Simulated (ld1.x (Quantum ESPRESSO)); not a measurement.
# An ultrasoft potential for Md, from input to tests

Aim: build the potential from the settings below, then test how well it stands in for the atom: other configurations, scattering, ghost states and the plane-wave cutoff that it needs.

Program: ld1.x (Quantum ESPRESSO) 7.5. Reference atom: PBEsol, scalar-relativistic, spherical and spin-unpolarised. All values are calculated.

## (1) Settings

Typed settings, in words:

* element: mendelevium (Md, Z = 101)
* type: ultrasoft
* frozen core: [Xe] 4f14 5d10
* valence charge: 23
* reference configuration: 5f13 6s2 6p6 6d0 7s1.75 7p0 (charge +0.25)
* partial waves: 6s (bound): rcut 1.70, rcutus 2.15 bohr; 7s (bound): rcut 1.70, rcutus 2.15 bohr; 6p (bound): rcut 2.10, rcutus 2.45 bohr; 7p (bound, empty): rcut 2.10, rcutus 2.45 bohr; 6d (bound, empty): rcut 2.55, rcutus 2.95 bohr; 6d channel at 5 Ry: rcut 2.55, rcutus 2.95 bohr; 5f (bound): rcut 0.70, rcutus 0.95 bohr; 5f channel at 4.45 Ry: rcut 0.70, rcutus 0.95 bohr
* local potential: all-electron potential smoothed inside 0.75 bohr (lloc = -1)
* core correction: not asked for
* augmentation charge: PSQ, radius 0.80 bohr

## (2) The generation run

Md.in

```
 &input
   title='Md', zed=101., rel=1, dft='PBESOL', iswitch=3,
   config='[Rn] 5f13 6d0 7s1.75 7p0',
   nld=4, rlderiv=3.20, eminld=-7.0, emaxld=5.0, deld=0.02
 /
 &inputp
   pseudotype=3, tm=.true., lloc=-1, rcloc=0.75,
   nlcc=.false.,
   which_augfun='PSQ', rmatch_augfun=0.80,
   file_pseudopw='Md.UPF', file_wfcaegen='ae.wfc', file_wfcncgen='nc.wfc', file_beta='beta', file_chi='chi', file_wfcusgen='us.wfc'
 /
8
6S  1  0   2.00   0.00  1.70  2.15  0.0
7S  2  0   1.75   0.00  1.70  2.15  0.0
6P  2  1   6.00   0.00  2.10  2.45  0.0
7P  3  1   0.00   0.00  2.10  2.45  0.0
6D  3  2   0.00   0.00  2.55  2.95  0.0
6D  3  2   0.00   5.00  2.55  2.95  0.0
5F  4  3  13.00   0.00  0.70  0.95  0.0
5F  4  3   0.00   4.45  0.70  0.95  0.0
 &test
   configts(1)='5f13 6s2 6p6 6d0 7s1.75 7p0'
 /
```

Command:

```
$ ld1.x < Md.in > Md.out
```

Output in Md.out (without the banner and most projector matrices):

```text
     Program LD1 v.7.5
     --------------------------- All-electron run ----------------------------

     Md
     scalar relativistic calculation

     atomic number is101.00
     dft =PBESOL   lsd =0 sic =0 latt =0  beta=0.20 tr2=1.0E-14
     Exchange-correlation= PBESOL
                           (   1   4  10   8   0   0   0)
     mesh =1299 r(mesh) = 100.47204 a.u. xmin = -7.00 dx = 0.01250
     1 Ry =  13.60569312 eV, c = 137.03599908

     n l     nl                  e(Ry)          e(Ha)          e(eV)
     1 0     1S 1( 2.00)    -10778.4400     -5389.2200   -146648.1467
     2 0     2S 1( 2.00)     -2091.2783     -1045.6392    -28453.2913
     2 1     2P 1( 6.00)     -1667.9070      -833.9535    -22693.0304
     3 0     3S 1( 2.00)      -543.0958      -271.5479     -7389.1944
     3 1     3P 1( 6.00)      -428.2088      -214.1044     -5826.0779
     4 0     4S 1( 2.00)      -145.4995       -72.7497     -1979.6213
     4 1     4P 1( 6.00)      -108.1903       -54.0952     -1472.0045
     3 2     3D 1(10.00)      -343.7470      -171.8735     -4676.9161
     5 0     5S 1( 2.00)       -33.5850       -16.7925      -456.9476
     5 1     5P 1( 6.00)       -21.5861       -10.7931      -293.6943
     4 2     4D 1(10.00)       -76.0128       -38.0064     -1034.2073
     6 0     6S 1( 2.00)        -4.6844        -2.3422       -63.7343
     5 2     5D 1(10.00)       -10.5143        -5.2572      -143.0544
     4 3     4F 1(14.00)       -43.6699       -21.8349      -594.1588
     6 1     6P 1( 6.00)        -1.9808        -0.9904       -26.9496
     5 3     5F 1(13.00)        -0.5166        -0.2583        -7.0289
     6 2     6D 1( 0.00)        -0.1231        -0.0616        -1.6753
     7 0     7S 1( 1.75)        -0.3994        -0.1997        -5.4346
     7 1     7P 1( 0.00)        -0.1294        -0.0647        -1.7607

     final scf error:  9.0E-15 reached in  37 iterations

     Etot =  -71291.417901 Ry,  -35645.708951 Ha, -969969.154269 eV

     Ekin =   88155.052030 Ry,   44077.526015 Ha, 1199410.585158 eV
     Encl = -184500.738909 Ry,  -92250.369455 Ha,-2510260.434562 eV
     Eh   =   26160.936792 Ry,   13080.468396 Ha,  355937.677797 eV
     Exc  =   -1106.667814 Ry,    -553.333907 Ha,  -15056.982662 eV

     normalization and overlap integrals

     s(1S/1S) =  1.000000  <r> =   0.0118  <r2> =    0.0002  r(max) =   0.0067
     s(2S/2S) =  1.000000  <r> =   0.0494  <r2> =    0.0029  r(max) =   0.0417
     s(2P/2P) =  1.000000  <r> =   0.0475  <r2> =    0.0028  r(max) =   0.0368
     s(3S/3S) =  1.000000  <r> =   0.1279  <r2> =    0.0188  r(max) =   0.1176
     s(3P/3P) =  1.000000  <r> =   0.1346  <r2> =    0.0211  r(max) =   0.1237
     s(4S/4S) =  1.000000  <r> =   0.2744  <r2> =    0.0850  r(max) =   0.2618
     s(4P/4P) =  1.000000  <r> =   0.3004  <r2> =    0.1024  r(max) =   0.2858
     s(3D/3D) =  1.000000  <r> =   0.1231  <r2> =    0.0177  r(max) =   0.1013
     s(5S/5S) =  1.000000  <r> =   0.5550  <r2> =    0.3444  r(max) =   0.5339
     s(5P/5P) =  1.000000  <r> =   0.6320  <r2> =    0.4484  r(max) =   0.5974
     s(4D/4D) =  1.000000  <r> =   0.3103  <r2> =    0.1106  r(max) =   0.2893
     s(6S/6S) =  1.000000  <r> =   1.2264  <r2> =    1.6833  r(max) =   1.1161
     s(5D/5D) =  1.000000  <r> =   0.7294  <r2> =    0.6044  r(max) =   0.6686
     s(4F/4F) =  1.000000  <r> =   0.2995  <r2> =    0.1041  r(max) =   0.2460
     s(6P/6P) =  1.000000  <r> =   1.5863  <r2> =    2.8507  r(max) =   1.3804
     s(5F/5F) =  1.000000  <r> =   1.0895  <r2> =    1.4907  r(max) =   0.8064
     s(6D/6D) =  1.000000  <r> =   3.7219  <r2> =   17.5541  r(max) =   2.3629
     s(7S/7S) =  1.000000  <r> =   3.6817  <r2> =   15.4035  r(max) =   3.1108
     s(7P/7P) =  1.000000  <r> =   5.7780  <r2> =   38.3888  r(max) =   4.6991

     ------------------------ End of All-electron run ------------------------

     --------------------- Generating US pseudopotential ---------------------

      Generating local potential from pseudized AE potential:
      Matching radius rcloc =   0.7500

      Local pseudo, rcloc= 0.748 Estimated cut-off energy=    44.59 Ry
      Wfc-us  6S rcutus= 2.138  Estimated cut-off energy=    12.44 Ry
      Wfc-us  7S rcutus= 2.138  Estimated cut-off energy=    25.11 Ry
      Wfc-us  6P rcutus= 2.423  Estimated cut-off energy=    14.49 Ry
      Wfc-us  7P rcutus= 2.423  Estimated cut-off energy=    26.41 Ry
      Wfc-us  6D rcutus= 2.959  Estimated cut-off energy=    12.82 Ry
      Wfc-us  6D rcutus= 2.959  Estimated cut-off energy=    15.72 Ry
      Wfc-us  5F rcutus= 0.961  Estimated cut-off energy=   167.77 Ry
      Wfc-us  5F rcutus= 0.961  Estimated cut-off energy=   185.29 Ry

     Q pseudized with Bessel functions
     Expected ecutrho=     842.4950 due to l1=  3   l2=  3

     ------------------- End of pseudopotential generation -------------------

     [... the all-electron block is printed once more ...]


     Computing logarithmic derivative in   3.20961
     Computing logarithmic derivative in   3.20961
     Computing the partial wave expansion
     R is outside the sphere for l=    0 j= 0.00
     R is outside the sphere for l=    0 j= 0.00
     R is outside the sphere for l=    1 j= 0.00
     R is outside the sphere for l=    1 j= 0.00
     R is outside the sphere for l=    2 j= 0.00
     R is outside the sphere for l=    2 j= 0.00
     R is outside the sphere for l=    3 j= 0.00
     R is outside the sphere for l=    3 j= 0.00

     ---------------------- Testing the pseudopotential ----------------------

     Md
     scalar relativistic calculation

     atomic number is101.00   valence charge is 23.00
     dft =PBESOL   lsd =0 sic =0 latt =0  beta=0.20 tr2=1.0E-14
     mesh =1299 r(mesh) = 100.47204 xmin = -7.00 dx = 0.01250

     n l     nl             e AE (Ry)        e PS (Ry)    De AE-PS (Ry)
     4 3     5F   1(13.00)       -0.51661       -0.51654       -0.00008
     1 0     6S   1( 2.00)       -4.68438       -4.68438       -0.00000
     2 1     6P   1( 6.00)       -1.98076       -1.98076        0.00001
     3 2     6D   1( 0.00)       -0.12313       -0.12313       -0.00000
     2 0     7S   1( 1.75)       -0.39944       -0.39944       -0.00000
     3 1     7P   1( 0.00)       -0.12941       -0.12941       -0.00000

     eps = 6.6E-15  iter = 64

     Etot =  -71291.417901 Ry,  -35645.708951 Ha, -969969.154269 eV
     Etotps =  -364.878072 Ry,    -182.439036 Ha,   -4964.419073 eV

     Ekin =     258.974369 Ry,     129.487185 Ha,    3523.525797 eV
     Encl =   -1071.145197 Ry,    -535.572598 Ha,  -14573.672839 eV
     Ehrt =     346.338263 Ry,     173.169131 Ha,    4712.172120 eV
     Ecxc =     -32.558519 Ry,     -16.279260 Ha,    -442.981218 eV
     Epseu=     133.513012 Ry,      66.756506 Ha,    1816.537068 eV

     ---------------------- End of pseudopotential test ----------------------
```

Wall time 3.9 s (1 thread, shared host). (Generation and the later configuration tests together.)

All-electron and pseudo partial waves u(r) = r·R(r), from the program's wave files:

```tsv
r (bohr)	7s AE	7s PS	6d AE	6d PS
0.148	0.0233	0.2341	0.0261	0.0007
0.295	0.0160	0.4359	0.0891	0.0053
0.443	-0.1691	0.5828	-0.1221	0.0174
0.590	-0.0569	0.6574	-0.2004	0.0391
0.738	0.1335	0.6573	-0.1339	0.0719
0.885	0.2469	0.5905	-0.0079	0.1150
1.033	0.2624	0.4728	0.1237	0.1672
1.180	0.2063	0.3267	0.2364	0.2248
1.328	0.1099	0.1708	0.3261	0.2850
1.475	-0.0017	0.0233	0.3931	0.3431
1.623	-0.1144	-0.1079	0.4418	0.3963
1.770	-0.2179	-0.2179	0.4755	0.4410
1.918	-0.3092	-0.3099	0.4978	0.4759
2.065	-0.3857	-0.3857	0.5113	0.5001
2.213	-0.4483	-0.4483	0.5182	0.5144
2.360	-0.4970	-0.4970	0.5203	0.5202
2.508	-0.5340	-0.5340	0.5188	0.5197
2.655	-0.5602	-0.5602	0.5146	0.5152
2.802	-0.5774	-0.5774	0.5085	0.5086
2.950	-0.5868	-0.5868	0.5009	0.5009
3.098	-0.5897	-0.5897	0.4922	0.4922
3.245	-0.5871	-0.5871	0.4828	0.4828
3.393	-0.5800	-0.5800	0.4726	0.4726
3.540	-0.5690	-0.5690	0.4619	0.4619
3.688	-0.5549	-0.5549	0.4507	0.4507
3.835	-0.5385	-0.5385	0.4392	0.4392
```

[end of part 1 of 2]
